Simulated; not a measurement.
# CsCl: the cost of one run

Method: DFT PBE, scalar-relativistic, plane waves, PAW.

## (1) The structure to begin with

The structure is cubic, space group Fm-3m (No. 225). Conventional cell: a = 7.020 Å, b = 7.020 Å, c = 7.020 Å, α = 90.00°, β = 90.00°, γ = 90.00°. Cs (site symmetry m-3m) is surrounded by 6 Cl at 3.51 Å. Around Cl (site symmetry m-3m) lie 6 Cs at 3.51 Å.

Structure file:

```
CELL_PARAMETERS angstrom
0.00000 3.51000 3.51000
3.51000 0.00000 3.51000
3.51000 3.51000 0.00000
ATOMIC_POSITIONS crystal
Cs 0.00000 0.00000 0.00000
Cl 0.50000 0.50000 0.50000
```

No relaxation comes first: the listed cell is the starting point.

## (2) Setting up a tetragonal deformation path

At fixed volume and fractional coordinates, lengths along (0.000, 0.000, 1.000) are scaled against those across it; ρ is that ratio over its starting value.

## (3) ρ = 0.707

input.yaml reads:

```yaml
crystal:
  lattice:
    - [0.0, 3.9400401299, 2.7856083718]
    - [3.9400401299, 0.0, 2.7856083718]
    - [3.9400401299, 3.9400401299, 0.0]
  atoms:
    - { symbol: Cs, position: [0.0, 0.0, 0.0] }
    - { symbol: Cl, position: [0.5, 0.5, 0.5] }
basis:
  ecutwfc: 420
kpoints:
  mp_grid: { grid: [6, 6, 6] }
hamiltonian:
  xc: pbe
scf:
  occupations: { method: gaussian, width: 0.05 }
output:
  forces: true
  stress: true
  eigenvalues: true
```

Launch:

```sh
dft run input.yaml --threads 1 --pin off --max-ram 1228MiB --backend cpu --events-out ev --progress --plain --runs-dir out
```

What time and memory should one allow on 1 thread of an Arm CPU, shared host?

About 4.3 s, with a peak of 0.37 GiB.
